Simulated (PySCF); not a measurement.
# Si3NH9: NMR shifts at several levels of theory, part 2 of 2

PySCF 2.14.0. Atoms count from 0. The steps go on from the part before.

## Step 9: NMR shieldings: PBE0/aug-cc-pVDZ

What the job is given:

```
{"job": {"kind": "nmr", "xc": "PBE0", "basis": "aug-cc-pVDZ", "pop": true}, "charge": 0, "multiplicity": 1}
Si     0.236772     1.782750     0.611010
N     -0.020244     0.144909     0.027709
Si    -1.653576    -0.395964    -0.331915
Si     1.300414    -1.014875     0.070708
H     -0.751920     2.688340    -0.046220
H      0.059881     1.897509     2.093040
H      1.629356     2.201868     0.274336
H     -2.423357     0.743279    -0.913626
H     -1.583241    -1.524874    -1.305576
H     -2.379881    -0.874678     0.886630
H      1.439725    -1.675386     1.407151
H      1.043810    -2.074242    -0.949119
H      2.578373    -0.304051    -0.228606
```

With the program's defaults for keys left out, this is: GIAO PBE0/aug-cc-pVDZ NMR shielding, non-relativistic, gas phase.

The program printed:

```text
coarse grid: 11520 points
cycle   1  E = -928.1769760346  dE = -7.824e-02  |g| = 4.148e-01  |ddm| = 7.976e+00
cycle   2  E = -928.1123969648  dE =  6.458e-02  |g| = 6.610e-01  |ddm| = 2.067e+00
cycle   3  E = -928.2129136001  dE = -1.005e-01  |g| = 5.851e-02  |ddm| = 1.246e+00
cycle   4  E = -928.2138966985  dE = -9.831e-04  |g| = 1.138e-02  |ddm| = 2.369e-01
cycle   5  E = -928.2139453879  dE = -4.869e-05  |g| = 8.849e-04  |ddm| = 4.480e-02
cycle   6  E = -928.2139457009  dE = -3.130e-07  |g| = 2.905e-04  |ddm| = 5.059e-03
final grid: 95120 points
cycle   7  E = -928.2312999113  dE = -6.358e-06  |g| = 4.644e-03  |ddm| = 1.023e-01
cycle   8  E = -928.2312893998  dE =  1.051e-05  |g| = 8.235e-03  |ddm| = 2.330e-02
cycle   9  E = -928.2313049087  dE = -1.551e-05  |g| = 7.022e-05  |ddm| = 1.464e-02
cycle  10  E = -928.2313049102  dE = -1.521e-09  |g| = 3.988e-05  |ddm| = 5.054e-04
cycle  11  E = -928.2313049108  dE = -5.571e-10  |g| = 7.228e-06  |ddm| = 1.286e-04
converged SCF energy = -928.2313049108

GIAO shielding tensors (ppm)
atom      isotropic    diamagn.    paramagn.     s11        s22        s33       span
  0 Si     449.284     893.757    -444.473    398.270    417.986    531.596    133.326
  1 N      273.846     291.931     -18.085    266.943    267.700    286.895     19.952
  2 Si     448.783     894.156    -445.374    396.478    418.422    531.449    134.971
  3 Si     448.991     894.337    -445.346    397.123    418.441    531.409    134.285
  4 H       26.430      31.078      -4.648     23.055     25.052     31.185      8.130
  5 H       26.449      30.660      -4.211     23.077     24.279     31.990      8.913
  6 H       26.437      31.145      -4.708     23.061     25.034     31.217      8.156
  7 H       26.429      31.342      -4.913     23.054     25.029     31.204      8.150
  8 H       26.433      31.548      -5.115     23.046     25.068     31.185      8.139
  9 H       26.443      30.912      -4.469     23.069     24.267     31.993      8.924
 10 H       26.443      31.032      -4.589     23.068     24.271     31.991      8.923
 11 H       26.431      31.643      -5.211     23.045     25.067     31.182      8.137
 12 H       26.437      31.509      -5.072     23.064     25.025     31.223      8.159
```

Run time: 15 s. Hardware: 1 thread of Arm Neoverse V2, shared host; peak memory 0.84 GiB.

This run: δ Si0 -32.3, N1 -4.0, H4 4.96 ppm (means over like atoms).

## Step 10: Shielding tensors: PBE0/IGLO-III

The job, as its differences from that of step 9:

```diff
@@ -1,2 +1,2 @@
-{"job": {"kind": "nmr", "xc": "PBE0", "basis": "aug-cc-pVDZ", "pop": true}, "charge": 0, "multiplicity": 1}
+{"job": {"kind": "nmr", "xc": "PBE0", "basis": "IGLO-III", "pop": true}, "charge": 0, "multiplicity": 1}
 Si     0.236772     1.782750     0.611010
```

Level: GIAO PBE0/IGLO-III NMR shielding, non-relativistic, gas phase.

The program printed:

```text
coarse grid: 11520 points
cycle   1  E = -928.2491813925  dE = -1.876e-01  |g| = 4.800e-01  |ddm| = 2.482e+00
cycle   2  E = -928.1838249859  dE =  6.536e-02  |g| = 7.001e-01  |ddm| = 5.672e-01
cycle   3  E = -928.2865166097  dE = -1.027e-01  |g| = 9.939e-02  |ddm| = 3.937e-01
cycle   4  E = -928.2885798510  dE = -2.063e-03  |g| = 1.485e-02  |ddm| = 6.605e-02
cycle   5  E = -928.2886176407  dE = -3.779e-05  |g| = 1.811e-03  |ddm| = 1.356e-02
cycle   6  E = -928.2886187115  dE = -1.071e-06  |g| = 3.956e-04  |ddm| = 2.376e-03
final grid: 95120 points
cycle   7  E = -928.2998369677  dE = -5.102e-05  |g| = 5.399e-03  |ddm| = 2.602e-02
cycle   8  E = -928.2998281203  dE =  8.847e-06  |g| = 8.200e-03  |ddm| = 6.007e-03
cycle   9  E = -928.2998416461  dE = -1.353e-05  |g| = 7.935e-04  |ddm| = 4.069e-03
cycle  10  E = -928.2998417655  dE = -1.194e-07  |g| = 1.452e-04  |ddm| = 5.269e-04
cycle  11  E = -928.2998417694  dE = -3.859e-09  |g| = 1.526e-05  |ddm| = 1.218e-04
cycle  12  E = -928.2998417694  dE = -7.208e-11  |g| = 2.755e-06  |ddm| = 1.568e-05
converged SCF energy = -928.2998417694

GIAO shielding tensors (ppm)
atom      isotropic    diamagn.    paramagn.     s11        s22        s33       span
  0 Si     387.951     892.001    -504.050    339.587    354.596    469.669    130.081
  1 N      259.491     328.807     -69.316    252.186    253.002    273.286     21.100
  2 Si     387.495     891.987    -504.492    337.789    355.144    469.552    131.763
  3 Si     387.700     891.989    -504.288    338.430    355.209    469.462    131.032
  4 H       26.391      29.419      -3.028     23.310     25.023     30.841      7.531
  5 H       26.428      29.139      -2.711     23.393     24.266     31.626      8.233
  6 H       26.398      29.471      -3.073     23.316     25.006     30.873      7.557
  7 H       26.392      29.568      -3.177     23.313     25.004     30.859      7.546
  8 H       26.395      29.756      -3.361     23.300     25.041     30.844      7.544
  9 H       26.422      29.324      -2.902     23.385     24.251     31.629      8.244
 10 H       26.422      29.409      -2.987     23.384     24.256     31.627      8.242
 11 H       26.393      29.813      -3.421     23.297     25.040     30.841      7.544
 12 H       26.400      29.686      -3.287     23.322     25.000     30.878      7.557
```

Run time: 22 s. Hardware: 1 thread of Arm Neoverse V2, shared host; peak memory 1.2 GiB.

Key values: δ Si0 -42.4, N1 1.1, H4 4.97 ppm (means over like atoms).

## Step 11: NMR shieldings: PBE0/pcSseg-0

The job, as its differences from that of step 10:

```diff
@@ -1,2 +1,2 @@
-{"job": {"kind": "nmr", "xc": "PBE0", "basis": "IGLO-III", "pop": true}, "charge": 0, "multiplicity": 1}
+{"job": {"kind": "nmr", "xc": "PBE0", "basis": "pcSseg-0", "pop": true}, "charge": 0, "multiplicity": 1}
 Si     0.236772     1.782750     0.611010
```

With the program's defaults for keys left out, this is: GIAO PBE0/pcSseg-0 NMR shielding, non-relativistic, gas phase.

The program printed:

```text
coarse grid: 11520 points
cycle   1  E = -926.9062686797  dE = -1.453e-01  |g| = 4.326e-01  |ddm| = 3.353e+00
cycle   2  E = -926.8480162383  dE =  5.825e-02  |g| = 6.608e-01  |ddm| = 1.158e+00
cycle   3  E = -926.9461068735  dE = -9.809e-02  |g| = 7.182e-02  |ddm| = 8.161e-01
cycle   4  E = -926.9475594790  dE = -1.453e-03  |g| = 9.010e-03  |ddm| = 1.242e-01
cycle   5  E = -926.9475881058  dE = -2.863e-05  |g| = 8.024e-04  |ddm| = 1.738e-02
cycle   6  E = -926.9475883656  dE = -2.598e-07  |g| = 1.052e-04  |ddm| = 1.850e-03
final grid: 95120 points
cycle   7  E = -927.0534287049  dE = -4.557e-06  |g| = 2.341e-03  |ddm| = 1.335e-02
cycle   8  E = -927.0534264738  dE =  2.231e-06  |g| = 3.957e-03  |ddm| = 6.763e-03
cycle   9  E = -927.0534299308  dE = -3.457e-06  |g| = 5.543e-05  |ddm| = 4.269e-03
cycle  10  E = -927.0534299320  dE = -1.194e-09  |g| = 2.920e-05  |ddm| = 1.921e-04
cycle  11  E = -927.0534299323  dE = -3.156e-10  |g| = 4.757e-06  |ddm| = 5.816e-05
converged SCF energy = -927.0534299323

GIAO shielding tensors (ppm)
atom      isotropic    diamagn.    paramagn.     s11        s22        s33       span
  0 Si     420.399     878.503    -458.104    347.666    371.298    542.234    194.568
  1 N      312.829     327.310     -14.481    309.427    311.109    317.952      8.526
  2 Si     419.428     878.551    -459.123    344.858    371.703    541.721    196.863
  3 Si     419.708     878.556    -458.848    345.759    371.832    541.532    195.773
  4 H       27.827      29.620      -1.793     23.534     26.392     33.555     10.021
  5 H       27.842      28.986      -1.144     23.588     25.872     34.067     10.479
  6 H       27.832      29.581      -1.749     23.537     26.370     33.589     10.053
  7 H       27.820      29.731      -1.911     23.536     26.361     33.565     10.029
  8 H       27.831      29.659      -1.827     23.525     26.396     33.573     10.048
  9 H       27.829      29.087      -1.258     23.562     25.856     34.068     10.506
 10 H       27.831      29.126      -1.294     23.563     25.865     34.066     10.503
 11 H       27.831      29.697      -1.866     23.530     26.398     33.565     10.036
 12 H       27.828      29.741      -1.913     23.542     26.355     33.585     10.043
```

Run time: 3.7 s. Hardware: 1 thread of Arm Neoverse V2, shared host; peak memory 0.43 GiB.

In short: δ Si0 -71.3, N1 -46.8, H4 5.00 ppm (means over like atoms).

## Step 12: Run by run: NMR shifts

Shifts (ppm), means over like atoms, with basis size and wall time:

```
               run    H4    Si0     N1  functions   time
       PBE0/6-31G*  5.04  -10.7  -13.1         86  5.5 s
PBE0/6-311+G(2d,p)  5.07  -38.6   -0.3        186   13 s
     PBE0/def2-SVP  4.79  -47.3   -3.9        113  6.7 s
    PBE0/def2-TZVP  5.06  -40.1    5.9        196   16 s
      PBE0/cc-pVDZ  4.79  -33.5   -3.3        113    7 s
      PBE0/cc-pVTZ  4.85  -31.2   -0.1        258   26 s
  PBE0/aug-cc-pVDZ  4.96  -32.3   -4.0        185   15 s
     PBE0/IGLO-III  4.97  -42.4    1.1        257   22 s
     PBE0/pcSseg-0  5.00  -71.3  -46.8         66  3.7 s
```

## Step 13: Results

What follows sums up all 2 parts.

```
                                                              quantity                 value
                                  rotational constants (main isotopes)  3.05, 3.03, 1.61 GHz
  1H shifts against TMS (PBE0/6-31G*, means over atoms taken as alike)              5.04 ppm
29Si shifts against TMS (PBE0/6-31G*, means over atoms taken as alike)             -10.7 ppm
                                  15N shifts against NH3 (PBE0/6-31G*)             -13.1 ppm
                                             range of the shift of Si0    -71.3 to -10.7 ppm
```

**Reading.** Single values in the summary come from the first run of each kind that ended normally (PBE0/6-31G*), which need not be the best level. Relaxing lowered the energy by 0.224 eV in 3 steps; the close pair that moved most is Si3–H12, from 1.414 to 1.493 Å. At PBE0/6-31G*: The largest span, 119 ppm, is at Si0, Si2, Si3, where the paramagnetic term is -453 ppm. In ppm, Si0 (with its like atoms) moves most: its shift spreads over 60.6 ppm, from -71.3 (PBE0/pcSseg-0) to -10.7 (PBE0/6-31G*). Most of that comes from the computed reference, not from the atom's own shielding.
